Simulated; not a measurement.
**SmO3: what a guessed cell relaxes into**

Where does this trial cell of SmO3 go when cell and atoms are let free?

Program: an electronic-structure code. Level of theory: DFT PBE, scalar-relativistic, plane waves, PAW; 4f electrons in the core of a trivalent norm-conserving potential. These are calculated values, not measurements.

1 further run of the same task is left out (it didn't finish).

**1. The starting structure**

Symmetry: Im-3m, No. 229, cubic system. The conventional cell has a = 4.879 Å, b = 4.879 Å, c = 4.879 Å, α = 90.00°, β = 90.00°, γ = 90.00°. Around Sm (site symmetry m-3m) lie 6 O at 2.44 Å. Around O (site symmetry 4/mmm) lie 2 Sm at 2.44 Å and 4 O at 2.44 Å.

Structure file:

```
Sm O
1.0
    -2.43950    2.43950    2.43950
     2.43950   -2.43950    2.43950
     2.43950    2.43950   -2.43950
Sm O
1 3
Direct
  0.00000 0.00000 0.00000
  0.00000 0.50000 0.50000
  0.50000 0.00000 0.50000
  0.50000 0.50000 0.00000
```

A structure generator made this guess: random cell by space group and Wyckoff sites (Im-3m, No. 229). Its size is a rough estimate.

**2. The guess as it stands, on a coarse mesh**

input.yaml

```yaml
crystal:
  lattice:
    - [-2.43950136, 2.43950136, 2.43950136]
    - [2.43950136, -2.43950136, 2.43950136]
    - [2.43950136, 2.43950136, -2.43950136]
  atoms:
    - { symbol: Sm, position: [0.0, 0.0, 0.0] }
    - { symbol: O, position: [0.0, 0.5, 0.5] }
    - { symbol: O, position: [0.5, 0.0, 0.5] }
    - { symbol: O, position: [0.5, 0.5, 0.0] }
basis:
  ecutwfc: 690
kpoints:
  mp_grid: { grid: [6, 6, 6] }
hamiltonian:
  xc: pbe
  pseudopotentials:
    kind: paw
    paw: { Sm: "pseudopotentials/pbe/nc/lanthanide_3plus/Sm.nc.paw" }
scf:
  occupations: { method: gaussian, width: 0.1 }
  lower_state_search: "off"
output:
  forces: true
  stress: true
  eigenvalues: true
```

On the command line:

```console
$ dft run input.yaml --threads 1 --pin off --max-ram 2560MiB --backend cpu --events-out ev --progress --plain --runs-dir out
```

Output:

```text
[... 32 lines left out ...]
SCF 1 converged in 7 iterations: F = -2790.327849 eV  dr2 = 4.51e-9
SCF converged after 7 iterations
Free energy (F): -2790.327849 eV
Harris-Foulkes:  -2790.327849 eV  (|F-HF|=1.68e-9)
Internal energy: -2790.327842 eV  (E = F + TS)
E sigma→0 (E₀):  -2790.327845 eV
Entropy (-TS):   -0.000007 eV (-0.002 meV/atom)
Fermi energy:    6.829791 eV
--- Per-component energies (eV) ---
  E_band       = -126.966712
  E_kinetic    = 762.963374
  E_local      = -1358.610080  (includes V_loc(G=0)·N_el)
  E_nonlocal   = 178.676885
  E_hartree    = 427.082450
  E_xc         = -487.638208
  E_vxc        = -461.791247  (∫ρ·V_xc dr)
  E_paw        = -470.277755  (= ΣΔE_a)
  E_vpaw       = -102.371565  (= ΣTr[D̂ρ^β])
  E_aug_tail   = 0.000754  (compensation charges beyond the density's cutoff)
  E_ewald      = -1842.525263
  E_smearing   = -0.000007  (= −TS)
  E_closure    = -0.000000  (closes the sum)
  Σ components = -2790.327849   (vs F -2790.327849, Δ=0.00e0)
--- Forces (eV/Å), atoms counted from 1 ---
  atom   1  Sm    -0.00000000     0.00000000    -0.00000000
  atom   2  O     -0.00000000    -0.00000000     0.00000000
  atom   3  O      0.00000000     0.00000000    -0.00000000
  atom   4  O      0.00000000    -0.00000000     0.00000000
  max |Σ_I F_I| component: 1.98e-29 eV/Å
--- Stress (GPa, compression-positive) ---
      -12.975824       0.000000       0.000000
        0.000000     -12.975824       0.000000
        0.000000      -0.000000     -12.975824
  P = ⅓ Tr σ = -12.9758 GPa (-129.758 kbar)
--- Band table (eV; the first three rows and the last of 16) ---
  k-point 0: bands = ["-32.8610", "-12.1952", "-12.1952", "-12.1952", "-10.7623", "-9.0977", "-9.0977", "3.6015", "3.6015", "3.6015", "5.3682", "5.3682", "5.3682", "7.5689", "7.5689", "7.5689", "10.2825", "10.2825", "10.2825"]
  k-point 1: bands = ["-32.8582", "-12.4561", "-12.2827", "-12.2074", "-10.4061", "-9.1467", "-8.9383", "3.4596", "3.6887", "3.8471", "4.8658", "4.8951", "5.3616", "7.1802", "7.2965", "7.5316", "10.6482", "10.7786", "10.9107"]
  k-point 2: bands = ["-32.8526", "-12.8001", "-12.4391", "-12.2317", "-9.8998", "-9.2075", "-8.6311", "3.2041", "3.7736", "4.0236", "4.3488", "4.5872", "5.3614", "6.2495", "6.5605", "7.4578", "11.3902", "12.0414", "12.1918"]
  k-point 15: bands = ["-32.8444", "-12.3085", "-12.3085", "-12.3085", "-10.1772", "-10.1772", "-8.5664", "3.1823", "3.1823", "3.1823", "5.6329", "5.6329", "5.6329", "7.5275", "7.5275", "7.5275", "12.4317", "12.4317", "12.4317"]
```

Run time: 0.88 s. Hardware: 1 thread of AMD EPYC 9R45 (Zen 5), shared host; peak memory 0.36 GiB.

The probe gives pressure -13.0 GPa, largest force 0.00 eV/Å, gap on this mesh none (metal). A cheap, loose relaxation comes first.

**3. Rough relaxation on the coarse mesh**

input.yaml: that of step 2 with these lines changed.

```diff
@@ -26 +26,6 @@
   eigenvalues: true
+relax:
+  adjacent_minimum: "off"
+  f_tol: 0.04
+  max_steps: 70
+  cell: { stress_tol: 0.4 }
```

On the command line:

```console
$ dft run input.yaml --threads 1 --pin off --max-ram 2560MiB --backend cpu --events-out ev --progress --plain --runs-dir out
```

Output:

```text
Warning: RAYON_NUM_THREADS=1 ignored (pool sized by the plan → 1); use --threads N
Sm: read from a norm-conserving record beside PAW files; such a site has no one-centre terms, and under a hybrid no exact exchange with its core (scaled_semilocal), whatever hamiltonian.pseudopotentials.frozen_core_exchange says
Engine: dft, x86_64-unknown-linux-gnu
Pseudopotentials: kind: paw
Pseudopotential: Sm, nc, valence charge 11, recommended cutoff 680.284656 eV (normal), <dir>
Pseudopotential: O, paw, valence charge 6, recommended cutoff 420 eV (normal), O.paw
Functional definition: PBE
  parameter kappa = 0.804
  parameter beta = 0.06672455060314922
  exchange = pbe_x(kappa = kappa, mu = beta*pi^2/3)
  correlation = pbe_c(beta = beta)
Crystal: 4 atoms, lattice volume = 58.072 Å³
Basis set: ecut = 690 eV, 2347 PW (Γ), exchange–correlation on 80×80×80 points (8 copies of the dense FFT grid, shifted against one another)
Bands: 19, of which v1, the nominal top of the filled ones, is band 15 counted from 1 (14 counted from 0)
Symmetry: 48 space group operations
Space group: Im-3m (ITA 229), of the structure as read, at distance tolerance 3.9e-5 Å
k-points: 16 of 216
Non-local potential: Sm, projectors of the file, l = 0: 2, l = 1: 2, l = 2: 2, l = 3: 1
Non-local potential: O, projectors of the file, l = 0: 2, l = 1: 2, l = 2: 1
PAW form: soft (Blöchl's): semilocal exchange-correlation on the pseudo side does not see the compensation charge
PAW one-centre angular grid: O, 110 points (default); XC on 64 Gauss nodes
Initial density: superposition of atomic densities (chi_scale 0.1, normalization cell, long waves kept (reshape's long-wave potential 0.00 eV rms))
Initial wavefunctions: pseudopotential atomic-orbital guess
Functional: x = pbe(κ = 0.804, μ = 0.2195149727645171), c = pbe(β = 0.06672455060314922)
SCF iter   1: F=—  HF=-2791.245223 eV  |F-HF|=—  |Δ(HF+E_count)|=         —  Δρ=8.05e-2  dr2=3.04e0  ethr=3.10e-3  ⟨swp⟩=6.5  Hψ=1391  notcnv=0
preconditioner: auto → none  [insulator: Δε(μ)=0.512 eV  Ē_g=12.510 eV  σ=0.100 eV  W_gap=1.00  n_scr=12 (ndim 8)  ℏωp=25.3 eV  f_vac=0.000  D(μ)=0.00/eV (n_scr^D=0)  ε∞_Penn≈5.1]
SCF iter   2: F=—  HF=-2790.351534 eV  |F-HF|=—  |Δ(HF+E_count)|=   8.94e-1  Δρ=2.89e-2  dr2=2.51e-1  ethr=3.10e-3  ⟨swp⟩=2.9  Hψ=772  notcnv=0  defer=5
SCF iter   3: F=—  HF=-2790.319899 eV  |F-HF|=—  |Δ(HF+E_count)|=   3.16e-2  Δρ=1.19e-2  dr2=3.37e-2  ethr=8.66e-4  ⟨swp⟩=2.0  Hψ=523  notcnv=0  defer=5
SCF iter   4: F=—  HF=-2790.327118 eV  |F-HF|=—  |Δ(HF+E_count)|=   7.22e-3  Δρ=1.14e-3  dr2=6.39e-4  ethr=1.16e-4  ⟨swp⟩=2.1  Hψ=528  notcnv=0  defer=5
SCF iter   5: F=—  HF=-2790.327810 eV  |F-HF|=—  |Δ(HF+E_count)|=   6.91e-4  Δρ=3.04e-4  dr2=3.43e-5  ethr=2.20e-6  ⟨swp⟩=3.1  Hψ=538  notcnv=0  defer=5
SCF iter   6: F=—  HF=-2790.327849 eV  |F-HF|=—  |Δ(HF+E_count)|=   3.89e-5  Δρ=2.72e-5  dr2=1.20e-7  ethr=1.18e-7  ⟨swp⟩=2.1  Hψ=516  notcnv=0  defer=5
SCF iter   7: F=-2790.327849 eV  HF=-2790.327849 eV  |F-HF|=1.57e-9  |Δ(HF+E_count)|=   1.88e-7  Δρ=2.64e-6  dr2=4.66e-9  ethr=3.45e-10  ⟨swp⟩=8.4  Hψ=1657  notcnv=0
SCF 1 converged in 7 iterations: F = -2790.327849 eV  dr2 = 4.66e-9
relax step   1: F+E_penalty+E_count = -2790.32784871 eV  Δ(F+E_penalty+E_count) = +0.000e0 eV  max|allowed force component| = 4.441e-29 eV/Å  Δτ_max = 0.0000 Å  P = -12.976 GPa  Ω = 58.072 Å³  (7 SCF iters, dr2 threshold 1.00e-7 eV, accepted)
Crystal: 4 atoms, lattice volume = 49.986 Å³
Basis set: ecut = 690 eV, 2093 PW (Γ), exchange–correlation on 80×80×80 points (8 copies of the dense FFT grid, shifted against one another)
Initial density: handed on by an earlier stage of this run
Initial wavefunctions: those handed on with the density
iter 1 solved again at ethr=2.85e-4 eV; its pass at ethr=3.10e-3 eV (dr2=8.27e-2 eV) is discarded
SCF iter   1: F=—  HF=-2790.654339 eV  |F-HF|=—  |Δ(HF+E_count)|=         —  Δρ=1.24e-2  dr2=8.25e-2  ethr=2.85e-4  ⟨swp⟩=1.4  Hψ=2083  notcnv=0
preconditioner: auto → none  [insulator: Δε(μ)=0.673 eV  Ē_g=13.360 eV  σ=0.100 eV  W_gap=1.00  n_scr=12 (ndim 8)  ℏωp=27.3 eV  f_vac=0.000  D(μ)=0.00/eV (n_scr^D=0)  ε∞_Penn≈5.2]
SCF iter   2: F=—  HF=-2790.620554 eV  |F-HF|=—  |Δ(HF+E_count)|=   3.38e-2  Δρ=5.48e-3  dr2=9.79e-3  ethr=2.85e-4  ⟨swp⟩=2.6  Hψ=570  notcnv=0
SCF iter   3: F=—  HF=-2790.617819 eV  |F-HF|=—  |Δ(HF+E_count)|=   2.73e-3  Δρ=1.32e-3  dr2=5.49e-4  ethr=3.38e-5  ⟨swp⟩=2.1  Hψ=487  notcnv=0
SCF iter   4: F=—  HF=-2790.617801 eV  |F-HF|=—  |Δ(HF+E_count)|=   1.87e-5  Δρ=3.23e-4  dr2=3.89e-5  ethr=1.89e-6  ⟨swp⟩=2.2  Hψ=499  notcnv=0
SCF iter   5: F=—  HF=-2790.617838 eV  |F-HF|=—  |Δ(HF+E_count)|=   3.74e-5  Δρ=6.59e-5  dr2=1.35e-6  ethr=1.34e-7  ⟨swp⟩=3.0  Hψ=537  notcnv=0
SCF iter   6: F=-2790.617840 eV  HF=-2790.617840 eV  |F-HF|=8.58e-10  |Δ(HF+E_count)|=   1.71e-6  Δρ=5.15e-6  dr2=7.30e-9  ethr=1.38e-9  ⟨swp⟩=7.0  Hψ=1580  notcnv=0
SCF 2 converged in 6 iterations: F = -2790.617840 eV  dr2 = 7.30e-9
relax step   2: F+E_penalty+E_count = -2790.61783986 eV  Δ(F+E_penalty+E_count) = -2.900e-1 eV  max|allowed force component| = 4.879e-29 eV/Å  Δτ_max = 0.0000 Å  P = +3.935 GPa  Ω = 49.986 Å³  energy of the carried Pulay correction = +2.380e-4 eV  (6 SCF iters, dr2 threshold 4.00e-7 eV, accepted)
Crystal: 4 atoms, lattice volume = 51.659 Å³
Basis set: ecut = 690 eV, 2123 PW (Γ), exchange–correlation on 80×80×80 points (8 copies of the dense FFT grid, shifted against one another)
iter 1 solved again at ethr=1.58e-5 eV; its pass at ethr=3.10e-3 eV (dr2=4.59e-3 eV) is discarded
SCF iter   1: F=—  HF=-2790.634967 eV  |F-HF|=—  |Δ(HF+E_count)|=         —  Δρ=2.92e-3  dr2=4.53e-3  ethr=1.58e-5  ⟨swp⟩=2.8  Hψ=1949  notcnv=0
preconditioner: auto → none  [insulator: Δε(μ)=0.651 eV  Ē_g=13.274 eV  σ=0.100 eV  W_gap=1.00  n_scr=12 (ndim 8)  ℏωp=26.8 eV  f_vac=0.000  D(μ)=0.00/eV (n_scr^D=0)  ε∞_Penn≈5.1]
SCF iter   2: F=—  HF=-2790.633167 eV  |F-HF|=—  |Δ(HF+E_count)|=   1.80e-3  Δρ=1.25e-3  dr2=5.72e-4  ethr=1.56e-5  ⟨swp⟩=2.7  Hψ=535  notcnv=0
SCF iter   3: F=—  HF=-2790.633032 eV  |F-HF|=—  |Δ(HF+E_count)|=   1.35e-4  Δρ=2.80e-4  dr2=2.33e-5  ethr=1.97e-6  ⟨swp⟩=2.0  Hψ=477  notcnv=0
SCF iter   4: F=—  HF=-2790.633034 eV  |F-HF|=—  |Δ(HF+E_count)|=   1.63e-6  Δρ=7.75e-5  dr2=2.71e-6  ethr=8.02e-8  ⟨swp⟩=2.4  Hψ=508  notcnv=0
iter 5 did not close the SCF: its close was put off for the readings that it lacked (scf_convergence_deferred on its scf_iter line)
SCF iter   5: F=-2790.633036 eV  HF=-2790.633035 eV  |F-HF|=1.38e-7  |Δ(HF+E_count)|=   1.73e-6  Δρ=1.81e-5  dr2=1.14e-7  ethr=9.34e-9  ⟨swp⟩=2.8  Hψ=516  notcnv=0
SCF iter   6: F=-2790.633036 eV  HF=-2790.633036 eV  |F-HF|=6.35e-10  |Δ(HF+E_count)|=   1.61e-7  Δρ=1.68e-6  dr2=1.02e-9  ethr=3.94e-10  ⟨swp⟩=3.0  Hψ=1289  notcnv=0
SCF 3 converged in 6 iterations: F = -2790.633036 eV  dr2 = 1.02e-9
relax step   3: F+E_penalty+E_count = -2790.63303553 eV  Δ(F+E_penalty+E_count) = -1.520e-2 eV  max|allowed force component| = 9.234e-30 eV/Å  Δτ_max = 0.0000 Å  P = -0.870 GPa  Ω = 51.659 Å³  energy of the carried Pulay correction = +1.858e-4 eV  (6 SCF iters, dr2 threshold 4.00e-7 eV, accepted)
Crystal: 4 atoms, lattice volume = 51.338 Å³
iter 1 solved again at ethr=6.02e-7 eV; its pass at ethr=3.10e-3 eV (dr2=1.75e-4 eV) is discarded
SCF iter   1: F=—  HF=-2790.634003 eV  |F-HF|=—  |Δ(HF+E_count)|=         —  Δρ=5.41e-4  dr2=1.57e-4  ethr=6.02e-7  ⟨swp⟩=3.0  Hψ=1919  notcnv=0
preconditioner: auto → none  [insulator: Δε(μ)=0.655 eV  Ē_g=13.290 eV  σ=0.100 eV  W_gap=1.00  n_scr=12 (ndim 8)  ℏωp=26.9 eV  f_vac=0.000  D(μ)=0.00/eV (n_scr^D=0)  ε∞_Penn≈5.1]
SCF iter   2: F=—  HF=-2790.633940 eV  |F-HF|=—  |Δ(HF+E_count)|=   6.27e-5  Δρ=2.35e-4  dr2=1.95e-5  ethr=5.42e-7  ⟨swp⟩=2.8  Hψ=536  notcnv=0
SCF iter   3: F=—  HF=-2790.633935 eV  |F-HF|=—  |Δ(HF+E_count)|=   5.00e-6  Δρ=5.41e-5  dr2=9.19e-7  ethr=6.73e-8  ⟨swp⟩=2.0  Hψ=479  notcnv=0
iter 4 did not close the SCF: its close was put off for the readings that it lacked (scf_convergence_deferred on its scf_iter line)
SCF iter   4: F=-2790.633935 eV  HF=-2790.633935 eV  |F-HF|=4.46e-8  |Δ(HF+E_count)|=   2.89e-8  Δρ=1.42e-5  dr2=8.71e-8  ethr=3.17e-9  ⟨swp⟩=2.6  Hψ=511  notcnv=0
iter 5 did not close the SCF: its close was put off for the readings that it lacked (scf_convergence_deferred on its scf_iter line)
SCF iter   5: F=-2790.633935 eV  HF=-2790.633935 eV  |F-HF|=4.04e-9  |Δ(HF+E_count)|=   6.24e-8  Δρ=3.20e-6  dr2=3.40e-9  ethr=3.00e-10  ⟨swp⟩=2.6  Hψ=497  notcnv=0
SCF iter   6: F=-2790.633935 eV  HF=-2790.633935 eV  |F-HF|=4.55e-13  |Δ(HF+E_count)|=   4.61e-9  Δρ=3.28e-7  dr2=3.10e-11  ethr=1.17e-11  ⟨swp⟩=2.4  Hψ=1030  notcnv=0
SCF 4 converged in 6 iterations: F = -2790.633935 eV  dr2 = 3.10e-11
relax step   4: F+E_penalty+E_count = -2790.63393531 eV  Δ(F+E_penalty+E_count) = -8.998e-4 eV  max|allowed force component| = 4.395e-29 eV/Å  Δτ_max = 0.0000 Å  P = -0.015 GPa  Ω = 51.338 Å³  energy of the carried Pulay correction = +1.957e-4 eV  (6 SCF iters, dr2 threshold 4.00e-7 eV, accepted)
Basis set: ecut = 690 eV, 2123 PW (Γ), exchange–correlation on 72×72×72 points (8 copies of the dense FFT grid, shifted against one another)
Initial wavefunctions: pseudopotential atomic-orbital guess (no wavefunctions were taken with the density)
iter 1 solved again at ethr=8.39e-8 eV; its pass at ethr=3.10e-3 eV (dr2=2.43e-5 eV) is discarded
SCF iter   1: F=—  HF=-2790.633746 eV  |F-HF|=—  |Δ(HF+E_count)|=         —  Δρ=4.89e-5  dr2=7.48e-8  ethr=8.39e-8  ⟨swp⟩=5.2  Hψ=2554  notcnv=0
preconditioner: auto → none  [insulator: Δε(μ)=0.655 eV  Ē_g=13.291 eV  σ=0.100 eV  W_gap=1.00  n_scr=12 (ndim 8)  ℏωp=26.9 eV  f_vac=0.000  D(μ)=0.00/eV (n_scr^D=0)  ε∞_Penn≈5.1]
SCF iter   2: F=—  HF=-2790.633751 eV  |F-HF|=—  |Δ(HF+E_count)|=   4.98e-6  Δρ=2.46e-5  dr2=1.86e-8  ethr=2.58e-10  ⟨swp⟩=3.1  Hψ=653  notcnv=0
iter 3 did not close the SCF: its close was put off for the readings that it lacked (scf_convergence_deferred on its scf_iter line)
SCF iter   3: F=-2790.633752 eV  HF=-2790.633752 eV  |F-HF|=5.01e-10  |Δ(HF+E_count)|=   1.74e-7  Δρ=1.55e-6  dr2=7.20e-10  ethr=6.43e-11  ⟨swp⟩=2.2  Hψ=532  notcnv=0
iter 4 did not close the SCF: its close was put off for the readings that it lacked (scf_convergence_deferred on its scf_iter line)
SCF iter   4: F=-2790.633752 eV  HF=-2790.633752 eV  |F-HF|=2.36e-11  |Δ(HF+E_count)|=  1.68e-10  Δρ=3.99e-7  dr2=1.23e-11  ethr=2.48e-12  ⟨swp⟩=2.5  Hψ=507  notcnv=0
iter 5 did not close the SCF: its close was put off for the readings that it lacked (scf_convergence_deferred on its scf_iter line)
SCF iter   5: F=-2790.633752 eV  HF=-2790.633752 eV  |F-HF|=1.82e-12  |Δ(HF+E_count)|=  2.32e-11  Δρ=7.19e-8  dr2=3.23e-13  ethr=1.00e-12  ⟨swp⟩=1.5  Hψ=314  notcnv=0
iter 6 did not close the SCF: its close was put off for the readings that it lacked (scf_convergence_deferred on its scf_iter line)
SCF iter   6: F=-2790.633752 eV  HF=-2790.633752 eV  |F-HF|=4.55e-13  |Δ(HF+E_count)|=  1.82e-12  Δρ=1.12e-8  dr2=2.83e-14  ethr=1.00e-12  ⟨swp⟩=1.4  Hψ=314  notcnv=0
SCF iter   7: F=-2790.633752 eV  HF=-2790.633752 eV  |F-HF|=4.55e-13  |Δ(HF+E_count)|=  4.55e-13  Δρ=2.71e-9  dr2=1.37e-15  ethr=1.00e-12  ⟨swp⟩=2.4  Hψ=834  notcnv=0
SCF 5 converged in 7 iterations: F = -2790.633752 eV  dr2 = 1.37e-15
relax step   5: F+E_penalty+E_count = -2790.63375151 eV  Δ(F+E_penalty+E_count) = +1.838e-4 eV  max|allowed force component| = 4.049e-29 eV/Å  Δτ_max = 0.0000 Å  P = -0.011 GPa  Ω = 51.338 Å³  stress off target by 1.13e-2 GPa  SCF on the basis re-selected at this cell (its energy is not comparable with the rows above)  (7 SCF iters)
basis re-selected at this cell: Δ(F+E_penalty+E_count) = +1.838e-4 eV, ΔP = +0.004 GPa vs the last step (what re-selecting the basis moved, of the pressure what is left beyond the Pulay correction that the steps carried, after the strain that the cell walked since its last selection, with what the two solves' SCF thresholds leave and, on support functions, any second-order correction that the steps lacked; it is no measure of the basis error at this ecutwfc). The dense FFT grid was sized anew with the basis: this SCF ran on 36×36×36 points, the steps before it on 40×40×40, so part of this shift can come from that change (see relax.cell in the input reference). This SCF's stress stands 1.13e-2 GPa from its target on what of the cell is left free (relax.cell.stress_tol is 4.00e-1 GPa) and its largest allowed force component is 4.05e-29 eV/Å (relax.f_tol is 4.00e-2 eV/Å): within both
SCF converged after 7 iterations
Free energy (F): -2790.633752 eV
Harris-Foulkes:  -2790.633752 eV  (|F-HF|=4.55e-13)
Internal energy: -2790.633751 eV  (E = F + TS)
E sigma→0 (E₀):  -2790.633751 eV
Entropy (-TS):   -0.000000 eV (-0.000 meV/atom)
Fermi energy:    8.460897 eV
--- Per-component energies (eV) ---
  E_band       = -82.981809
  E_kinetic    = 771.643396
  E_local      = -1255.738206  (includes V_loc(G=0)·N_el)
  E_nonlocal   = 179.293693
  E_hartree    = 395.238680
  E_xc         = -490.429761
  E_vxc        = -465.585577  (∫ρ·V_xc dr)
  E_paw        = -470.852912  (= ΣΔE_a)
  E_vpaw       = -103.073298  (= ΣTr[D̂ρ^β])
  E_aug_tail   = 0.000822  (compensation charges beyond the density's cutoff)
  E_ewald      = -1919.789464
  E_smearing   = -0.000000  (= −TS)
  E_closure    = -0.000000  (closes the sum)
  Σ components = -2790.633752   (vs F -2790.633752, Δ=0.00e0)
--- Forces (eV/Å), atoms counted from 1 ---
  atom   1  Sm    -0.00000000     0.00000000    -0.00000000
  atom   2  O     -0.00000000    -0.00000000    -0.00000000
  atom   3  O      0.00000000     0.00000000     0.00000000
  atom   4  O      0.00000000    -0.00000000    -0.00000000
  max |Σ_I F_I| component: 7.78e-29 eV/Å
--- Stress (GPa, compression-positive) ---
       -0.011301       0.000000       0.000000
        0.000000      -0.011301      -0.000000
       -0.000000       0.000000      -0.011301
  P = ⅓ Tr σ = -0.0113 GPa (-0.113 kbar)
--- Band table (eV; the first three rows and the last of 16) ---
  k-point 0: bands = ["-30.7169", "-10.1710", "-10.1710", "-10.1710", "-9.7651", "-7.7009", "-7.7009", "4.6355", "4.6355", "4.6355", "6.9621", "6.9621", "6.9621", "9.3606", "9.3606", "9.3606", "11.8808", "11.8808", "11.8808"]
  k-point 1: bands = ["-30.7111", "-10.8157", "-10.3494", "-10.1913", "-9.0426", "-7.7196", "-7.4108", "4.4627", "4.7468", "4.9262", "6.3553", "6.3615", "6.9640", "8.9165", "9.0307", "9.3078", "12.3383", "12.4715", "12.6533"]
  k-point 2: bands = ["-30.6993", "-11.3443", "-10.6330", "-10.2315", "-8.5627", "-7.5329", "-6.8869", "4.1554", "4.9743", "5.2415", "5.6258", "5.8036", "6.9865", "7.8284", "8.1439", "9.2034", "13.2782", "14.0003", "14.2631"]
  k-point 15: bands = ["-30.6830", "-10.3642", "-10.3642", "-10.3642", "-9.0848", "-9.0848", "-6.9680", "4.2865", "4.2865", "4.2865", "7.2507", "7.2507", "7.2507", "9.2820", "9.2820", "9.2820", "14.5108", "14.5108", "14.5108"]
--- Relaxed structure (4 steps of the walk, 4 accepted, 1 SCFs on fresh bases) ---
  F+E_penalty+E_count = -2790.63375151 eV   max|allowed force component| = 4.049e-29 eV/Å   (the final SCF, on the basis selected at the relaxed cell)
  cell:  # Å, volume = 51.3384 Å³
    - [-2.3413207376662095, 2.3413207376662095, 2.3413207376662095]
    - [2.3413207376662095, -2.3413207376662095, 2.3413207376662095]
    - [2.3413207376662095, 2.3413207376662095, -2.3413207376662095]
  atoms:
    - { symbol: Sm, position: [6.8873634847052656e-34, -3.528386033567336e-33, -2.5238589294995923e-33] }
    - { symbol: O, position: [-1.0286089013110163e-33, 0.49999999999999994, 0.49999999999999994] }
    - { symbol: O, position: [0.49999999999999994, 1.4181253881197546e-33, 0.49999999999999994] }
    - { symbol: O, position: [0.49999999999999994, 0.49999999999999994, 1.5669859756901834e-33] }
```

It took 4.5 s on 1 thread of AMD EPYC 9R45 (Zen 5), shared host; peak memory 0.37 GiB.

Step by step:

| step | energy from step 1 (eV/cell) | largest force component (eV/Å) | pressure (GPa) | volume (Å³) |
| --- | --- | --- | --- | --- |
| 1 | 0.0000 | 0.0000 | -12.98 | 58.07 |
| 2 | -0.2900 | 0.0000 | 3.93 | 49.99 |
| 3 | -0.3052 | 0.0000 | -0.87 | 51.66 |
| 4 | -0.3061 | 0.0000 | -0.02 | 51.34 |
| 5 | -0.3059 | 0.0000 | -0.01 | 51.34 |

Step 1 is the start. Step 5 repeats the geometry before it on a plane-wave basis chosen anew for that cell, so its energy need not be comparable with the rows above.

Lengths and angles in the start's conventional setting:

|  | before | after | change |
| --- | --- | --- | --- |
| a (Å) | 4.879 | 4.683 | -4.0 % |
| b (Å) | 4.879 | 4.683 | -4.0 % |
| c (Å) | 4.879 | 4.683 | -4.0 % |
| volume (Å³/atom) | 14.52 | 12.83 | -11.6 % |
| shortest distance (Å) | 2.440 | 2.341 | -4.0 % |
| space group (0.01 Å) | Im-3m | Im-3m | same |

The run keeps the 48 symmetry operations of the start, so it could not have lowered the symmetry.

(Continued in part 2 of 2.)
